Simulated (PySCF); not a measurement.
# One shape, several levels: SiH2SCl2 (SMILES S[SiH](Cl)Cl)

We compute a comparison of 6 runs (HF/def2-SVP, B3LYP/6-31G*, TPSS/aug-cc-pVDZ, BLYP/def2-TZVP, MP2/6-31G) of SiH2SCl2. The job is set up through a Python script.

The results are computed with PySCF 2.14.0.

### Step 1. The structure to begin with

SiH2SCl2: 6 atoms, total charge 0, spin state singlet. SMILES: `S[SiH](Cl)Cl`. The coordinates come from a PBE0-D4/def2-TZVP relaxation. This is one conformer, not always the lowest.

Bond lengths: S1–Si2 2.113 Å, Si2–Cl3 2.036 Å, Si2–Cl4 2.042 Å, S1–H5 1.346 Å, Si2–H6 1.474 Å. Angles: S1–Si2–Cl3 105.8°, S1–Si2–Cl4 111.9°, Cl3–Si2–Cl4 110.0°, S1–Si2–H6 113.3°, Cl3–Si2–H6 109.1°, Cl4–Si2–H6 106.7°, Si2–S1–H5 92.9°.

### Step 2. Energy and gradient at HF/def2-SVP (run 1)

mol.xyz

```xyz
6
Cl2H2SSi
S     -1.479200     0.743900    -0.447400
Si     0.298900    -0.115500     0.304700
Cl    -0.078900    -0.550300     2.257200
Cl     0.810100    -1.815900    -0.703600
H     -0.968900     0.884900    -1.684800
H      1.460000     0.788900     0.227800
```

run.py

```python
# S[SiH](Cl)Cl
from pyscf import gto, scf

mol = gto.M(
    atom='mol.xyz',
    basis='def2-svp',
    verbose=4,
    charge=0,
    max_memory=1860,
)

mf = scf.RHF(mol)
mf.conv_tol = 1e-10
mf.kernel()
if not mf.converged:
    mf = mf.newton().run(mf.mo_coeff, mf.mo_occ)

etot = mf.e_tot
print('E(%s) = %.9f' % ('HF', etot))
grad = mf.nuc_grad_method().kernel()
dip = mf.dip_moment()
pop, q = mf.mulliken_pop()
```

On the command line:

```console
$ OMP_NUM_THREADS=1 python run.py
```

Output:

```text
PySCF version 2.14.0

[... 60 lines left out ...]
converged SCF energy = -1606.25288896799
[... 13 lines left out ...]
Dipole moment(X, Y, Z, Debye):  0.68940,  1.15277, -1.27518
[... 50 lines left out ...]
pop of  2 Cl 3dxy         0.00043
pop of  2 Cl 3dyz         0.00471
pop of  2 Cl 3dz^2        0.01282
pop of  2 Cl 3dxz         0.00443
pop of  2 Cl 3dx2-y2      0.00034
pop of  3 Cl 1s           1.99947
pop of  3 Cl 2s           1.99153
pop of  3 Cl 3s           1.20115
pop of  3 Cl 4s           0.75710
pop of  3 Cl 2px          1.98162
pop of  3 Cl 2py          1.97949
pop of  3 Cl 2pz          1.98090
pop of  3 Cl 3px          0.73417
pop of  3 Cl 3py          0.65952
pop of  3 Cl 3pz          0.70765
pop of  3 Cl 4px          1.17276
pop of  3 Cl 4py          1.00552
pop of  3 Cl 4pz          1.12441
pop of  3 Cl 3dxy         0.00432
pop of  3 Cl 3dyz         0.00850
pop of  3 Cl 3dz^2        0.00228
pop of  3 Cl 3dxz         0.00156
pop of  3 Cl 3dx2-y2      0.00563
pop of  4 H 1s            0.70667
pop of  4 H 2s            0.17092
pop of  4 H 2px           0.00719
pop of  4 H 2py           0.00710
pop of  4 H 2pz           0.01953
pop of  5 H 1s            0.74912
pop of  5 H 2s            0.34861
pop of  5 H 2px           0.00738
pop of  5 H 2py           0.00452
pop of  5 H 2pz           0.00045
 ** Mulliken atomic charges  **
charge of    0S =     -0.27521
charge of    1Si =      0.92694
charge of    2Cl =     -0.31266
charge of    3Cl =     -0.31758
charge of    4H =      0.08859
charge of    5H =     -0.11008
```

Wall time 16 s (1 thread of Intel Xeon at 2.50GHz (Skylake/Cascade Lake), shared host); peak memory 0.16 GiB.

### Step 3. Energy and forces at B3LYP/6-31G(d) (spherical functions) (run 2)

input.py

```python
import pyscf.grad
from pyscf import gto, dft

system = gto.Mole()
system.atom = '''
S     -2.795283     1.405767    -0.845463
Si     0.564839    -0.218263     0.575800
Cl    -0.149099    -1.039916     4.265490
Cl     1.530867    -3.431554    -1.329611
H     -1.830956     1.672219    -3.183811
H      2.759000     1.490805     0.430480
'''
system.verbose = 4
system.charge = 0
system.basis = '6-31g*'
system.unit = 'bohr'
system.spin = 0
system.max_memory = 1860
system.build()

mf = dft.RKS(system, xc='b3lyp')
mf.conv_tol = 1e-10
mf.grids.level = 5
mf.kernel()
if not mf.converged:
    mf = mf.newton().run(mf.mo_coeff, mf.mo_occ)

energy = mf.e_tot
print('Final energy', energy)
grad = mf.Gradients().kernel()
dip = mf.dip_moment()
pop, q = mf.mulliken_pop()
```

On the command line:

```console
$ OMP_NUM_THREADS=1 python input.py
```

Output:

```text
PySCF version 2.14.0

[... 74 lines left out ...]
converged SCF energy = -1609.3898838171
Final energy -1609.3898838171012
[... 13 lines left out ...]
Dipole moment(X, Y, Z, Debye):  0.66454,  1.17109, -1.27525
[... 44 lines left out ...]
pop of  2 Cl 3px          1.28106
pop of  2 Cl 3py          1.27580
pop of  2 Cl 3pz          1.09443
pop of  2 Cl 4px          0.61320
pop of  2 Cl 4py          0.61210
pop of  2 Cl 4pz          0.37633
pop of  2 Cl 3dxy         0.00037
pop of  2 Cl 3dyz         0.00376
pop of  2 Cl 3dz^2        0.00954
pop of  2 Cl 3dxz         0.00354
pop of  2 Cl 3dx2-y2      0.00028
pop of  3 Cl 1s           1.99965
pop of  3 Cl 2s           1.99711
pop of  3 Cl 3s           1.40985
pop of  3 Cl 4s           0.53836
pop of  3 Cl 2px          1.99172
pop of  3 Cl 2py          1.99029
pop of  3 Cl 2pz          1.99124
pop of  3 Cl 3px          1.27452
pop of  3 Cl 3py          1.14722
pop of  3 Cl 3pz          1.22818
pop of  3 Cl 4px          0.60126
pop of  3 Cl 4py          0.44067
pop of  3 Cl 4pz          0.56168
pop of  3 Cl 3dxy         0.00339
pop of  3 Cl 3dyz         0.00632
pop of  3 Cl 3dz^2        0.00186
pop of  3 Cl 3dxz         0.00121
pop of  3 Cl 3dx2-y2      0.00430
pop of  4 H 1s            0.49952
pop of  4 H 2s            0.37937
pop of  5 H 1s            0.51072
pop of  5 H 2s            0.50834
 ** Mulliken atomic charges  **
charge of    0S =     -0.20370
charge of    1Si =      0.48424
charge of    2Cl =     -0.19379
charge of    3Cl =     -0.18881
charge of    4H =      0.12112
charge of    5H =     -0.01906
```

It took 57 s on 1 thread of Intel Xeon at 2.50GHz (Skylake/Cascade Lake), shared host; peak memory 0.74 GiB.

Runs 3 to 4 aren't shown in full; the table further down has their settings and results.

### Step 4. Energy and forces at BLYP/def2-TZVP (run 5)

geometry.xyz

```xyz
6
Cl2H2SSi
S     -1.479200     0.743900    -0.447400
Si     0.298900    -0.115500     0.304700
Cl    -0.078900    -0.550300     2.257200
Cl     0.810100    -1.815900    -0.703600
H     -0.968900     0.884900    -1.684800
H      1.460000     0.788900     0.227800
```

run.py

```python
from pyscf import gto, dft

mol = gto.M(
    atom='geometry.xyz',
    max_memory=1860,
    charge=0,
    basis='def2-tzvp',
    verbose=3,
)

myscf = dft.RKS(mol, xc='blyp')
myscf.conv_tol = 1e-10
myscf.grids.level = 5
myscf.kernel()
if not myscf.converged:
    myscf = myscf.newton().run(myscf.mo_coeff, myscf.mo_occ)

e_final = myscf.e_tot
print('E = %.10f Eh' % e_final)
grad = myscf.nuc_grad_method().kernel()
myscf.analyze()
```

On the command line:

```console
$ OMP_NUM_THREADS=1 python run.py
```

Output:

```text
converged SCF energy = -1609.45460024843
[... 16 lines left out ...]
MO #6   energy= -9.17680255374007  occ= 2
[... 13 lines left out ...]
MO #20  energy= -3.54340233866853  occ= 2
[... 13 lines left out ...]
MO #34  energy= -0.0372809380996539 occ= 0
[... 13 lines left out ...]
MO #48  energy= 0.23277889190236   occ= 0
[... 13 lines left out ...]
MO #62  energy= 0.455853550128976  occ= 0
[... 13 lines left out ...]
MO #76  energy= 0.904251490795845  occ= 0
[... 13 lines left out ...]
MO #90  energy= 1.33445792425196   occ= 0
[... 13 lines left out ...]
MO #104 energy= 1.68350171406751   occ= 0
[... 13 lines left out ...]
MO #118 energy= 1.99709659647443   occ= 0
[... 13 lines left out ...]
MO #132 energy= 2.24069329929784   occ= 0
[... 13 lines left out ...]
MO #146 energy= 6.09238303961286   occ= 0
[... 13 lines left out ...]
MO #160 energy= 24.7672571358097   occ= 0
[... 7 lines left out ...]
Dipole moment(X, Y, Z, Debye):  0.35238,  0.85858, -0.97739
```

It took 2.7 min on 1 thread of Intel Xeon at 2.50GHz (Skylake/Cascade Lake), shared host; peak memory 2 GiB.

### Step 5. Energy and forces at MP2/6-31G (run 6)

calc.py

```python
import pyscf.grad
from pyscf import gto, scf, mp

mol = gto.M(
    atom=[
    ('S', (-1.479200, 0.743900, -0.447400)),
    ('Si', (0.298900, -0.115500, 0.304700)),
    ('Cl', (-0.078900, -0.550300, 2.257200)),
    ('Cl', (0.810100, -1.815900, -0.703600)),
    ('H', (-0.968900, 0.884900, -1.684800)),
    ('H', (1.460000, 0.788900, 0.227800)),
],
    basis='6-31g',
    spin=0,
    max_memory=1860,
    verbose=4,
)

hf = scf.RHF(mol)
hf.conv_tol = 1e-10
hf.kernel()
if not hf.converged:
    hf = hf.newton().run(hf.mo_coeff, hf.mo_occ)

pt = mp.MP2(hf, frozen=20).run()
etot = pt.e_tot
print('E(%s) = %.9f' % ('MP2', etot))
grad = pt.Gradients().kernel()
dip = hf.dip_moment()
pop, q = hf.mulliken_pop()
```

On the command line:

```console
$ OMP_NUM_THREADS=1 python calc.py
```

Output:

```text
PySCF version 2.14.0

[... 60 lines left out ...]
converged SCF energy = -1606.52013777792
[... 18 lines left out ...]
Dipole moment(X, Y, Z, Debye):  1.29080,  2.04591, -1.83137
[... 24 lines left out ...]
pop of  1 Si 4px          0.04070
pop of  1 Si 4py          0.03983
pop of  1 Si 4pz         -0.00319
pop of  2 Cl 1s           1.99970
pop of  2 Cl 2s           1.99848
pop of  2 Cl 3s           1.35314
pop of  2 Cl 4s           0.64892
pop of  2 Cl 2px          1.99453
pop of  2 Cl 2py          1.99449
pop of  2 Cl 2pz          1.99244
pop of  2 Cl 3px          1.28211
pop of  2 Cl 3py          1.27555
pop of  2 Cl 3pz          1.05651
pop of  2 Cl 4px          0.64297
pop of  2 Cl 4py          0.64512
pop of  2 Cl 4pz          0.43550
pop of  3 Cl 1s           1.99970
pop of  3 Cl 2s           1.99848
pop of  3 Cl 3s           1.35152
pop of  3 Cl 4s           0.64426
pop of  3 Cl 2px          1.99444
pop of  3 Cl 2py          1.99304
pop of  3 Cl 2pz          1.99398
pop of  3 Cl 3px          1.27303
pop of  3 Cl 3py          1.11996
pop of  3 Cl 3pz          1.21958
pop of  3 Cl 4px          0.63000
pop of  3 Cl 4py          0.49997
pop of  3 Cl 4pz          0.60114
pop of  4 H 1s            0.49888
pop of  4 H 2s            0.43278
pop of  5 H 1s            0.49945
pop of  5 H 2s            0.61436
 ** Mulliken atomic charges  **
charge of    0S =     -0.22330
charge of    1Si =      0.90735
charge of    2Cl =     -0.31946
charge of    3Cl =     -0.31911
charge of    4H =      0.06834
charge of    5H =     -0.11381
```

Wall time 26 s (1 thread of Intel Xeon at 2.50GHz (Skylake/Cascade Lake), shared host); peak memory 0.2 GiB.

### Step 6. Overview of the runs

| run | level | integration grid | Cartesian functions | frozen core orbitals | energy (Eh) | dipole moment (D) of the reference | HOMO energy (eV) | LUMO energy (eV) | wall time |
| --- | --- | --- | --- | --- | --- | --- | --- | --- | --- |
| 1 | HF/def2-SVP | – | no | – | -1606.252889 | 1.85 | -10.95 | 3.92 | 16 s |
| 2 | B3LYP/6-31G* (spherical functions) | 5 | no | – | -1609.389884 | 1.85 | -7.84 | -0.29 | 57 s |
| 3 | B3LYP/6-31G* (Cartesian functions) | 5 | yes | – | -1609.400894 | 1.85 | -7.84 | -0.30 | 60 s |
| 4 | TPSS/aug-cc-pVDZ | 5 | no | – | -1609.513420 | 1.45 | -6.97 | -1.06 | 2.7 min |
| 5 | BLYP/def2-TZVP | 5 | no | – | -1609.454600 | 1.35 | -6.64 | -1.01 | 2.7 min |
| 6 | MP2/6-31G | – | no | 20 | -1606.701853 | 3.03 | -11.50 | 2.75 | 26 s |

### Step 7. Results

```
                                           quantity           value
                                run 6: total energy  -1606.70185 Eh
        run 6: dipole moment (Hartree–Fock density)          3.03 D
         run 6: HOMO energy (Hartree–Fock orbitals)       -11.50 eV
         run 6: LUMO energy (Hartree–Fock orbitals)         2.75 eV
       run 6: HOMO–LUMO gap (Hartree–Fock orbitals)        14.25 eV
run 6: correlation energy (20 core orbitals frozen)      -181.7 mEh
                    run 6: largest force on an atom      3.121 eV/Å
```

In words: Among the runs that give it from their own density at one geometry, the dipole moment runs from 1.35 D (BLYP/def2-TZVP) to 1.85 D (B3LYP/6-31G*). The two ends differ in method and basis. Among the like runs compared (one geometry, species and surroundings), the HOMO–LUMO gap runs from 5.63 eV (BLYP/def2-TZVP) to 14.87 eV (HF/def2-SVP). Totals of different functionals can't be ranked against each other. All runs together took 8.1 min, the longest 2.7 min.
